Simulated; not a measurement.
# Li3C4: a trial structure relaxed, part 4 of 4

The task: take a trial cell of Li3C4 to zero force and stress.

DFT PBE, scalar-relativistic, plane waves, PAW. Earlier steps stand in the parts before.

## (9) Relaxation repeated from the relaxed cell

File input.yaml:

```yaml
crystal:
  lattice:
    - [4.445186376, 0.0, 0.0]
    - [-2.222593188, 3.8496443262, 0.0]
    - [0.0, 0.0, 6.0632025375]
  atoms:
    - { symbol: Li, position: [0.6666666667, 0.3333333333, 0.5] }
    - { symbol: Li, position: [0.3333333333, 0.6666666667, 0.5] }
    - { symbol: Li, position: [0.0, 0.0, 0.5] }
    - { symbol: C, position: [0.6666666667, 0.3333333333, 0.2159893039] }
    - { symbol: C, position: [0.6666666667, 0.3333333333, 0.7840106961] }
    - { symbol: C, position: [0.6666666667, 0.3333333333, 0.0] }
    - { symbol: C, position: [0.0, 0.0, 0.0], spin: 1.11 }
basis:
  ecutwfc: 420
kpoints:
  mp_grid: { grid: [12, 12, 6] }
hamiltonian:
  xc: pbe
scf:
  occupations: { method: gaussian, width: 0.1 }
output:
  forces: true
  stress: true
  eigenvalues: true
  populations: true
  write_density: true
  write_potential: true
  elf: true
  volumetric_format: npy
magnetization:
  spin_polarized: true
relax:
  adjacent_minimum: "off"
  f_tol: 0.01
  max_steps: 80
  cell: { stress_tol: 0.05 }
```

The run is started by

```
$ dft run input.yaml --threads 1 --pin off --max-ram 2560MiB --backend cpu --events-out ev --progress --plain --runs-dir out
```

Standard output:

```text
Warning: RAYON_NUM_THREADS=1 ignored (pool sized by the plan → 1); use --threads N
Engine: dft, aarch64-unknown-linux-gnu
Pseudopotentials: kind: paw
Pseudopotential: Li, paw, valence charge 3, recommended cutoff 420 eV (normal), Li.paw
Pseudopotential: C, paw, valence charge 4, recommended cutoff 420 eV (normal), C.paw
Functional definition: PBE
  parameter kappa = 0.804
  parameter beta = 0.06672455060314922
  exchange = pbe_x(kappa = kappa, mu = beta*pi^2/3)
  correlation = pbe_c(beta = beta)
Crystal: 7 atoms, lattice volume = 103.756 Å³
Basis set: ecut = 420 eV, 2055 PW (Γ), exchange–correlation on 60×60×90 points (8 copies of the dense FFT grid, shifted against one another)
Bands: 21, of which v1, the nominal top of the filled ones, is band 13 counted from 1 (12 counted from 0)
Symmetry: 12 space group operations
Space group: P-6m2 (ITA 187), of the structure as read, at distance tolerance 4.7e-5 Å
Magnetic group: BNS 187.209 (UNI 1439), of the structure as read, at distance tolerance 4.7e-5 Å
k-points: 76 of 864 (time reversal used)
Non-local potential: Li, projectors of the file, l = 0: 3, l = 1: 2, l = 2: 1
Non-local potential: C, projectors of the file, l = 0: 2, l = 1: 2, l = 2: 1
PAW form: soft (Blöchl's): semilocal exchange-correlation on the pseudo side does not see the compensation charge
PAW one-centre angular grid: Li, 110 points (default); XC on 64 Gauss nodes
PAW one-centre angular grid: C, 110 points (default); XC on 64 Gauss nodes
Initial density: superposition of atomic densities (chi_scale 0.1, normalization cell, long waves kept (reshape's long-wave potential 0.49 eV rms))
Starting moments: Σ|m| = 1.11 μB on 1 of 7 sites
Initial wavefunctions: pseudopotential atomic-orbital guess
Functional: x = pbe(κ = 0.804, μ = 0.2195149727645171), c = pbe(β = 0.06672455060314922)
SCF iter   1: F=—  HF=-1613.559944 eV  |F-HF|=—  |Δ(HF+E_count)|=         —  Δρ=7.14e-2 (↑7.14e-2 ↓4.74e-2)  dr2=3.72e1  dr2_m=3.57e-1  M=0.081 μB ∫|m|=0.154 μB  β_m=0.30  ethr=3.10e-3  ⟨swp⟩=6.1  Hψ=16739  notcnv=0
preconditioner: auto → Kerker (q_TF=auto, 2.152 Å⁻¹)  [metal: Δε(μ)=0.003 eV  Ē_g=9.525 eV  σ=0.100 eV  W_gap=0.02  n_scr=22 (ndim 8)  ℏωp=15.9 eV  f_vac=0.000  D(μ)=2.58/eV (n_scr^D=22)]
spin=Collinear: Kerker preconditioning applied to the charge; magnetization (m = ρ↑ − ρ↓) channel mixes plain (no charge-response kernel on spin).
SCF iter   2: F=—  HF=-1608.288119 eV  |F-HF|=—  |Δ(HF+E_count)|=    5.27e0  Δρ=4.21e-2 (↑4.21e-2 ↓2.94e-2)  dr2=1.66e1  dr2_m=1.08e-1  M=0.198 μB ∫|m|=0.370 μB  β_m=0.30  ethr=3.10e-3  ⟨swp⟩=2.3  Hψ=6704  notcnv=0  defer=384
SCF iter   3: F=—  HF=-1607.434754 eV  |F-HF|=—  |Δ(HF+E_count)|=   8.53e-1  Δρ=6.07e-2 (↑6.07e-2 ↓4.56e-2)  dr2=1.95e1  dr2_m=9.20e-2  M=0.912 μB ∫|m|=0.937 μB  β_m=1.00  ethr=3.10e-3  ⟨swp⟩=2.9  Hψ=6931  notcnv=0  defer=382
SCF iter   4: F=—  HF=-1606.685305 eV  |F-HF|=—  |Δ(HF+E_count)|=   7.49e-1  Δρ=3.11e-2 (↑3.11e-2 ↓2.06e-2)  dr2=9.34e0  dr2_m=6.09e-2  M=0.263 μB ∫|m|=0.399 μB  β_m=0.30  ethr=3.10e-3  ⟨swp⟩=3.0  Hψ=6859  notcnv=0  defer=371
SCF iter   5: F=—  HF=-1605.391636 eV  |F-HF|=—  |Δ(HF+E_count)|=    1.29e0  Δρ=1.63e-2 (↑1.63e-2 ↓8.60e-3)  dr2=2.35e-1  dr2_m=1.14e-1  M=1.033 μB ∫|m|=1.080 μB  β_m=1.00  ethr=3.10e-3  ⟨swp⟩=2.2  Hψ=6870  notcnv=0  defer=338
SCF iter   6: F=—  HF=-1605.492238 eV  |F-HF|=—  |Δ(HF+E_count)|=   1.01e-1  Δρ=1.00e-2 (↑1.00e-2 ↓3.99e-3)  dr2=1.64e-1  dr2_m=2.64e-2  M=1.154 μB ∫|m|=1.307 μB  β_m=1.00  ethr=9.40e-4  ⟨swp⟩=2.0  Hψ=5534  notcnv=0  defer=325
SCF iter   7: F=—  HF=-1605.512551 eV  |F-HF|=—  |Δ(HF+E_count)|=   2.03e-2  Δρ=4.02e-3 (↑4.02e-3 ↓2.31e-3)  dr2=5.46e-2  dr2_m=1.30e-3  M=1.070 μB ∫|m|=1.330 μB  β_m=0.30  ethr=6.56e-4  ⟨swp⟩=2.0  Hψ=4825  notcnv=0  defer=325
Mixer restart at iter 7: flushing history
spin-set hold released at iteration 7 (site moments contracting): the magnetisation degrees of freedom join the quasi-Newton model from the next iteration; the mixer history was flushed
SCF iter   8: F=—  HF=-1605.513807 eV  |F-HF|=—  |Δ(HF+E_count)|=   1.26e-3  Δρ=2.50e-3 (↑2.50e-3 ↓1.59e-3)  dr2=1.31e-2  dr2_m=7.04e-4  M=1.099 μB ∫|m|=1.370 μB  β_m=0.44  ethr=2.18e-4  ⟨swp⟩=1.0  Hψ=3542  notcnv=0  defer=325
SCF iter   9: F=—  HF=-1605.520881 eV  |F-HF|=—  |Δ(HF+E_count)|=   7.07e-3  Δρ=1.08e-3 (↑1.02e-3 ↓1.08e-3)  dr2=2.71e-3  dr2_m=4.81e-4  M=1.100 μB ∫|m|=1.407 μB  β_m=0.50  ethr=5.24e-5  ⟨swp⟩=2.0  Hψ=3861  notcnv=0  defer=326
SCF iter  10: F=—  HF=-1605.524452 eV  |F-HF|=—  |Δ(HF+E_count)|=   3.57e-3  Δρ=9.48e-4 (↑9.48e-4 ↓5.18e-4)  dr2=9.98e-4  dr2_m=4.28e-4  M=1.106 μB ∫|m|=1.448 μB  β_m=0.73  ethr=1.08e-5  ⟨swp⟩=2.3  Hψ=3819  notcnv=0  defer=326
SCF iter  11: F=—  HF=-1605.526513 eV  |F-HF|=—  |Δ(HF+E_count)|=   2.06e-3  Δρ=5.33e-4 (↑2.92e-4 ↓5.33e-4)  dr2=3.16e-4  dr2_m=1.33e-4  M=1.096 μB ∫|m|=1.490 μB  β_m=0.83  ethr=3.99e-6  ⟨swp⟩=2.0  Hψ=4386  notcnv=0  defer=326
SCF iter  12: F=—  HF=-1605.527184 eV  |F-HF|=—  |Δ(HF+E_count)|=   6.71e-4  Δρ=2.40e-4 (↑2.16e-4 ↓2.40e-4)  dr2=9.59e-5  dr2_m=3.85e-5  M=1.088 μB ∫|m|=1.525 μB  β_m=0.92  ethr=1.26e-6  ⟨swp⟩=2.0  Hψ=4253  notcnv=0  defer=326
SCF iter  13: F=—  HF=-1605.527401 eV  |F-HF|=—  |Δ(HF+E_count)|=   2.17e-4  Δρ=8.45e-5 (↑7.92e-5 ↓8.45e-5)  dr2=1.02e-5  dr2_m=5.18e-6  M=1.085 μB ∫|m|=1.552 μB  β_m=0.96  ethr=3.84e-7  ⟨swp⟩=2.0  Hψ=4481  notcnv=0  defer=334
SCF iter  14: F=—  HF=-1605.527425 eV  |F-HF|=—  |Δ(HF+E_count)|=   2.37e-5  Δρ=2.96e-5 (↑2.61e-5 ↓2.96e-5)  dr2=1.65e-6  dr2_m=5.76e-7  M=1.084 μB ∫|m|=1.562 μB  β_m=0.98  ethr=4.07e-8  ⟨swp⟩=2.1  Hψ=4424  notcnv=0  defer=334
SCF iter  15: F=—  HF=-1605.527429 eV  |F-HF|=—  |Δ(HF+E_count)|=   4.65e-6  Δρ=1.60e-5 (↑1.60e-5 ↓1.13e-5)  dr2=7.81e-7  dr2_m=1.37e-7  M=1.084 μB ∫|m|=1.565 μB  β_m=0.99  ethr=6.60e-9  ⟨swp⟩=2.0  Hψ=4334  notcnv=0  defer=334
SCF iter  16: F=—  HF=-1605.527430 eV  |F-HF|=—  |Δ(HF+E_count)|=   7.74e-7  Δρ=3.89e-6 (↑3.89e-6 ↓2.51e-6)  dr2=2.08e-8  dr2_m=6.91e-9  M=1.084 μB ∫|m|=1.567 μB  β_m=0.99  ethr=4.00e-10  ⟨swp⟩=12.7  Hψ=21838  notcnv=0
iter 17 did not close the SCF: its close was put off until two iterations running show no level that it waits for move by more than its bar (scf_convergence_deferred on its scf_iter line)
SCF iter  17: F=-1605.527430 eV  HF=-1605.527430 eV  |F-HF|=3.84e-9  |Δ(HF+E_count)|=   3.57e-8  Δρ=1.51e-6 (↑1.51e-6 ↓1.26e-6)  dr2=8.47e-9  dr2_m=6.68e-10  M=1.084 μB ∫|m|=1.567 μB  β_m=1.00  ethr=8.30e-11  ⟨swp⟩=7.8  Hψ=14904  notcnv=0
SCF iter  18: F=-1605.527430 eV  HF=-1605.527430 eV  |F-HF|=7.95e-9  |Δ(HF+E_count)|=   3.65e-9  Δρ=1.70e-6 (↑1.70e-6 ↓8.58e-7)  dr2=9.90e-9  dr2_m=5.98e-10  M=1.084 μB ∫|m|=1.568 μB  ethr=3.39e-11  ⟨swp⟩=5.3  Hψ=14883  notcnv=0
SCF 1 converged in 18 iterations: F = -1605.527430 eV  dr2 = 9.90e-9
relax step   1: F+E_penalty+E_count = -1605.52743016 eV  Δ(F+E_penalty+E_count) = +0.000e0 eV  max|allowed force component| = 2.523e-3 eV/Å  Δτ_max = 0.0000 Å  P = +0.012 GPa  Ω = 103.756 Å³  (18 SCF iters, dr2 threshold 1.00e-7 eV, accepted)
Initial density: handed on by an earlier stage of this run
Starting moments: Σ|m| = 1.11 μB on 1 of 7 sites; this step starts from the density that it was given
Initial wavefunctions: pseudopotential atomic-orbital guess (no wavefunctions were taken with the density)
iter 1 solved again at ethr=2.79e-7 eV; its pass at ethr=3.10e-3 eV (dr2=6.97e-5 eV) is discarded
SCF iter   1: F=—  HF=-1605.527430 eV  |F-HF|=—  |Δ(HF+E_count)|=         —  Δρ=1.80e-6 (↑1.80e-6 ↓9.14e-7)  dr2=1.05e-8  dr2_m=6.88e-10  M=1.084 μB ∫|m|=1.568 μB  β_m=0.30  ethr=2.79e-7  ⟨swp⟩=3.2  Hψ=24036  notcnv=0
eigensolver tolerance schedule: the retry pair's looser diagonalisation over-reported the residual by 6654.16 of it (diagonalisation noise at 1.49 of the residual, at the tolerance the schedule requests for it); recorded, not acted on — ethr = c·dr2/N_el stays at c = 1.0e-1
preconditioner: auto → Kerker (q_TF=auto, 2.152 Å⁻¹)  [metal: Δε(μ)=0.002 eV  Ē_g=8.925 eV  σ=0.100 eV  W_gap=0.01  n_scr=22 (ndim 8)  ℏωp=15.9 eV  f_vac=0.027  D(μ)=1.95/eV (n_scr^D=8)]
spin=Collinear: Kerker preconditioning applied to the charge; magnetization (m = ρ↑ − ρ↓) channel mixes plain (no charge-response kernel on spin).
SCF iter   2: F=—  HF=-1605.527430 eV  |F-HF|=—  |Δ(HF+E_count)|=   6.46e-7  Δρ=3.74e-7 (↑2.95e-7 ↓3.74e-7)  dr2=2.45e-10  dr2_m=7.10e-11  M=1.084 μB ∫|m|=1.568 μB  β_m=0.31  ethr=4.19e-11  ⟨swp⟩=3.0  Hψ=5891  notcnv=0
SCF iter   3: F=—  HF=-1605.527430 eV  |F-HF|=—  |Δ(HF+E_count)|=  1.09e-10  Δρ=2.97e-7 (↑2.54e-7 ↓2.97e-7)  dr2=1.53e-10  dr2_m=5.10e-11  M=1.084 μB ∫|m|=1.568 μB  β_m=0.65  ethr=1.00e-12  ⟨swp⟩=7.1  Hψ=13636  notcnv=0
SCF iter   4: F=-1605.527430 eV  HF=-1605.527430 eV  |F-HF|=1.05e-11  |Δ(HF+E_count)|=  2.62e-10  Δρ=1.04e-7 (↑8.69e-8 ↓1.04e-7)  dr2=2.33e-11  dr2_m=5.59e-12  M=1.084 μB ∫|m|=1.568 μB  ethr=1.00e-12  ⟨swp⟩=4.1  Hψ=13341  notcnv=0
SCF 2 converged in 4 iterations: F = -1605.527430 eV  dr2 = 2.33e-11
relax step   2: F+E_penalty+E_count = -1605.52743017 eV  Δ(F+E_penalty+E_count) = -7.474e-9 eV  max|allowed force component| = 2.573e-3 eV/Å  Δτ_max = 0.0000 Å  P = +0.012 GPa  Ω = 103.756 Å³  stress off target by 2.07e-2 GPa  SCF on the basis re-selected at this cell (its energy is not comparable with the rows above)  (4 SCF iters)
basis re-selected at this cell: Δ(F+E_penalty+E_count) = -7.474e-9 eV, ΔP = -0.000 GPa vs the last step (what re-selecting the basis moved, of the pressure what is left beyond the Pulay correction that the steps carried, after the strain that the cell walked since its last selection, with what the two solves' SCF thresholds leave and, on support functions, any second-order correction that the steps lacked; it is no measure of the basis error at this ecutwfc). This SCF's stress stands 2.07e-2 GPa from its target on what of the cell is left free (relax.cell.stress_tol is 5.00e-2 GPa) and its largest allowed force component is 2.57e-3 eV/Å (relax.f_tol is 1.00e-2 eV/Å): within both
SCF converged after 4 iterations
Magnetization: 1.0839 μB (13.0419 up, 11.9581 down)
Absolute magnetization: 1.5680 μB (∫|ρ↑−ρ↓|, with the PAW one-centre terms)
Spin contamination: 0.1649 ħ² per cell (⟨S²⟩ above its minimum at these occupations)
Per-site moments (μB) at R_I (Å): [(0.002868043115477844, 0.7103309289741476), (0.012776622015944927, 1.0586521897012167), (0.00844708799921437, 1.0586521897012167), (-0.03221307886058886, 0.5402045943852272), (-0.03221307886058884, 0.5402045943852274), (-0.007519493444121449, 0.5402045943852272), (1.0085011569559066, 1.0586521897012167)]
Free energy (F): -1605.527430 eV
Harris-Foulkes:  -1605.527430 eV  (|F-HF|=1.05e-11)
Internal energy: -1605.517675 eV  (E = F + TS)
E sigma→0 (E₀):  -1605.522553 eV
Entropy (-TS):   -0.009755 eV (-1.394 meV/atom)
Fermi energy:    2.241882 eV
--- Per-component energies (eV) ---
  E_band       = -336.083220
  E_kinetic    = 395.390383
  E_local      = -1038.264318  (includes V_loc(G=0)·N_el)
  E_nonlocal   = 14.106646
  E_hartree    = 309.749826
  E_xc         = -214.773102
  E_vxc        = -266.380321  (∫ρ·V_xc dr)
  E_paw        = -456.736103  (= ΣΔE_a)
  E_vpaw       = -60.435368  (= ΣTr[D̂ρ^β])
  E_aug_tail   = 0.000059  (compensation charges beyond the density's cutoff)
  E_ewald      = -614.991066
  E_smearing   = -0.009755  (= −TS)
  E_closure    = 0.000000  (closes the sum)
  Σ components = -1605.527430   (vs F -1605.527430, Δ=0.00e0)
--- Forces (eV/Å), atoms counted from 1 ---
  atom   1  Li     0.00000000    -0.00000000     0.00000000
  atom   2  Li     0.00000000    -0.00000000     0.00000000
  atom   3  Li     0.00000000     0.00000000     0.00000000
  atom   4  C     -0.00000000    -0.00000000    -0.00257268
  atom   5  C     -0.00000000    -0.00000000     0.00257268
  atom   6  C      0.00000000     0.00000000     0.00000000
  atom   7  C     -0.00000000     0.00000000     0.00000000
  max |Σ_I F_I| component: 2.78e-17 eV/Å
--- Stress (GPa, compression-positive) ---
        0.020717       0.000000       0.000000
        0.000000       0.020717       0.000000
        0.000000       0.000000      -0.005683
  P = ⅓ Tr σ = 0.0119 GPa (0.119 kbar)
--- Band table (eV; the first three rows and the last of 152) ---
  k-point 0 ↑: bands = ["-45.8616", "-45.6580", "-42.2518", "-12.9255", "-9.6754", "-6.7437", "-2.9538", "-1.9643", "-1.9137", "-1.9137", "1.4491", "1.9429", "1.9429", "2.6496", "2.6496", "3.7249", "5.2996", "5.2996", "5.8669", "5.8669", "7.1478"]
  k-point 1 ↑: bands = ["-45.8616", "-45.6580", "-42.2518", "-12.9273", "-9.6698", "-6.7440", "-2.9297", "-2.0315", "-1.8920", "-1.8920", "1.4867", "1.9475", "1.9475", "2.4220", "2.4220", "3.8468", "5.7289", "5.7289", "5.8640", "5.8640", "6.8450"]
  k-point 2 ↑: bands = ["-45.8616", "-45.6580", "-42.2518", "-12.9309", "-9.6585", "-6.7446", "-2.8667", "-2.1790", "-1.8472", "-1.8472", "1.5640", "1.9261", "1.9261", "2.1008", "2.1008", "4.1283", "5.7270", "5.7270", "6.3144", "6.8577", "6.8577"]
  k-point 75 ↓: bands = ["-45.8413", "-45.6552", "-42.2437", "-12.8035", "-9.6808", "-5.9339", "-2.6415", "-2.4334", "-1.6410", "-0.5860", "-0.3169", "0.2700", "3.5406", "3.5759", "4.6478", "5.3410", "5.3473", "5.4154", "5.9170", "5.9697", "9.3430"]
--- Relaxed structure (1 steps of the walk, 1 accepted, 1 SCFs on fresh bases) ---
  F+E_penalty+E_count = -1605.52743017 eV   max|allowed force component| = 2.573e-3 eV/Å   (the final SCF, on the basis selected at the relaxed cell)
  cell:  # Å, volume = 103.7559 Å³
    - [4.445186376015886, 0.0, 0.0]
    - [-2.222593188007943, 3.8496443261862425, 0.0]
    - [0.0, 0.0, 6.0632025375]
  atoms:
    - { symbol: Li, position: [0.6666666666666667, 0.3333333333333335, 0.49999999999999994] }
    - { symbol: Li, position: [0.3333333333333334, 0.6666666666666669, 0.49999999999999994] }
    - { symbol: Li, position: [2.2657612751738457e-18, 5.286776307823467e-17, 0.49999999999999994] }
    - { symbol: C, position: [0.6666666666666667, 0.3333333333333335, 0.21598930389999998] }
    - { symbol: C, position: [0.6666666666666667, 0.3333333333333335, 0.7840106960999998] }
    - { symbol: C, position: [0.6666666666666667, 0.3333333333333335, 0.0] }
    - { symbol: C, position: [2.2657612751738457e-18, 5.286776307823467e-17, 0.0] }
--- Löwdin populations: 7 sites ---
  site symbol       q [e]    m [muB]
     0     Li      2.4294     0.0051
     1     Li      2.4078     0.0375
     2     Li      2.3646     0.0010
     3      C      4.6771    -0.1292
     4      C      4.6771    -0.1292
     5      C      3.8706    -0.0260
     6      C      4.1472     1.3087
  spilling = 0.017045 (of n_electrons = 25.000000)
```

Run time: 94 s. Hardware: 1 thread of Arm Neoverse V2, shared host; peak memory 0.53 GiB.

Step by step:

| step | E - E(step 1) (eV/cell) | largest force component (eV/Å) | pressure (GPa) | volume (Å³) |
| --- | --- | --- | --- | --- |
| 1 | 0.0000 | 0.0025 | 0.01 | 103.76 |
| 2 | 0.0000 | 0.0026 | 0.01 | 103.76 |

Step 1 is the start. Step 2 repeats the geometry before it on a plane-wave basis chosen anew for that cell, so its energy need not be comparable with the rows above.

|  | before | after | change |
| --- | --- | --- | --- |
| a (Å) | 4.445 | 4.445 | 0.0 % |
| b (Å) | 4.445 | 4.445 | 0.0 % |
| c (Å) | 6.063 | 6.063 | 0.0 % |
| volume (Å³/atom) | 14.82 | 14.82 | 0.0 % |
| shortest distance (Å) | 1.310 | 1.310 | 0.0 % |
| space group (0.01 Å) | P-6m2 | P-6m2 | same |

The run keeps the 12 symmetry operations of the start, so it could not have lowered the symmetry.

By site:

| atom | moment in the atom's sphere (μB) | Löwdin electrons |
| --- | --- | --- |
| Li1 | 0.00 | 2.43 |
| Li2 | 0.01 | 2.41 |
| Li3 | 0.01 | 2.36 |
| C4 | -0.03 | 4.68 |
| C5 | -0.03 | 4.68 |
| C6 | -0.01 | 3.87 |
| C7 | 1.01 | 4.15 |

The Löwdin counts miss 0.43 of the 25 electrons, which the atomic orbitals do not span, so they are no charges.

Density in a lattice plane of the grid's cell (edges 4.45 and 6.06 Å, at 0.333 of the third edge), which holds Li and C.

Values in e/Å³, 12 rows by 8 columns:
```
0.07 0.06 0.06 0.10 0.57 2.11 1.57 0.30
0.07 0.04 0.04 0.10 0.59 1.91 1.49 0.32
0.07 0.03 0.04 0.11 0.62 1.77 1.45 0.34
0.07 0.04 0.04 0.10 0.35 0.90 0.73 0.22
0.06 0.04 0.04 0.07 0.14 0.81 0.42 0.11
0.05 0.04 0.05 0.06 0.15 6.09 2.93 0.08
0.06 0.04 0.04 0.07 0.14 0.81 0.42 0.11
0.07 0.04 0.04 0.10 0.35 0.90 0.73 0.22
0.07 0.03 0.04 0.11 0.62 1.77 1.45 0.34
0.07 0.04 0.04 0.10 0.59 1.91 1.49 0.32
0.07 0.06 0.06 0.10 0.57 2.11 1.57 0.30
0.08 0.08 0.08 0.11 0.60 1.64 1.39 0.32
```
Columns run along the first of these edges and rows up along the second, over one cell in 8 and 12 even steps from the bottom left corner. Atoms in the plane (fractional): Li at (0.67, 0.50), C at (0.67, 0.22), C at (0.67, 0.78), C at (0.67, 0.00).

ELF in the same plane.

Ten even steps from ' ' (0.02) to '@' (0.97):
```
  ..::--::..  ..==**##**++**##**==..
    ..::..    ..==##%%@@@@@@%%##==::
            ..::==**####**####**==::
..          ..==****++::  ::++****--
--..      ..--++##%%##++--++##%%##++
==::..  ..::==**%%@@@@@@%%@@@@@@%%**
==::......::==**##%%%%%%%%%%%%%%##**
--::......::--====--::......::--====
--::......::--::..  ..++**==..  ..::
::::......::::::    --@@@@%%--    ::
--::......::--::..  ..++**==..  ..::
--::......::--====--::......::--====
==::......::==**##%%%%%%%%%%%%%%##**
==::..  ..::==**%%@@@@@@%%@@@@@@%%**
--..      ..--++##%%##++--++##%%##++
..          ..==****++::  ::++****--
            ..::==**####**####**==::
    ..::..    ..==##%%@@@@@@%%##==::
  ..::--::..  ..==**##**++**##**==..
  ..--==--..  ..==**==..  ..==**==..
```
Columns run along the first of these edges and rows up along the second, over one cell in 18 and 20 even steps from the bottom left corner. Atoms in the plane (fractional): Li at (0.67, 0.50), C at (0.67, 0.22), C at (0.67, 0.78), C at (0.67, 0.00).

Both are smooth fields of the valence electrons: close to the nuclei they are not physical.

Spin density (up less down) in a lattice plane of the grid's cell (edges 4.45 and 6.06 Å, at 0.333 of the third edge), which holds Li and C.

Values in e/Å³, 12 rows by 8 columns:
```
 0.01  0.02  0.02  0.01 -0.01  0.01  0.00  0.00
 0.00  0.01  0.01  0.00 -0.02 -0.02 -0.03 -0.01
 0.00  0.00  0.00  0.00 -0.02 -0.04 -0.04 -0.01
 0.00  0.00  0.00  0.00  0.00  0.00  0.00  0.00
 0.00  0.00  0.00  0.00  0.00  0.00  0.00  0.00
 0.00  0.00  0.00  0.00  0.00  0.00  0.00  0.00
 0.00  0.00  0.00  0.00  0.00  0.00  0.00  0.00
 0.00  0.00  0.00  0.00  0.00  0.00  0.00  0.00
 0.00  0.00  0.00  0.00 -0.02 -0.04 -0.04 -0.01
 0.00  0.01  0.01  0.00 -0.02 -0.02 -0.03 -0.01
 0.01  0.02  0.02  0.01 -0.01  0.01  0.00  0.00
 0.02  0.04  0.03  0.01 -0.01 -0.02 -0.02  0.00
```
Columns run along the first of these edges and rows up along the second, over one cell in 8 and 12 even steps from the bottom left corner. Atoms in the plane (fractional): Li at (0.67, 0.50), C at (0.67, 0.22), C at (0.67, 0.78), C at (0.67, 0.00).

The highest ELF values outside the cores: 0.92 on the C–Li line, 0.7 Å from C; 0.90 on the C–C line, 0.5 Å from C; 0.88 in the shell around C, 0.7 Å from C.

## (10) Outcome

What follows sums up all 4 parts. Changes of volume or cell count from the first structure of part 1.

```
                              quantity                                                                       value
symmetry at the end (tolerance 0.05 Å)                                                 space group P-6m2 (No. 187)
                     conventional cell  a = 4.445 Å, b = 4.445 Å, c = 6.063 Å, α = 90.00°, β = 90.00°, γ = 120.00°
                                volume                                                               14.82 Å³/atom
              energy over the elements                                                               +1.76 eV/atom
                       gap on the mesh                                                                none (metal)
                          total moment                                                                1.08 μB/cell
```

**Reading.** The space group P-6m2 (No. 187) is kept, and the volume per atom grows by 42.0 % from the first guess. The formation energy is positive, so the separate elements lie lower. No finished test with a distortion of lower symmetry is shown, so the end may be a saddle point. Other magnetic orders were not searched.
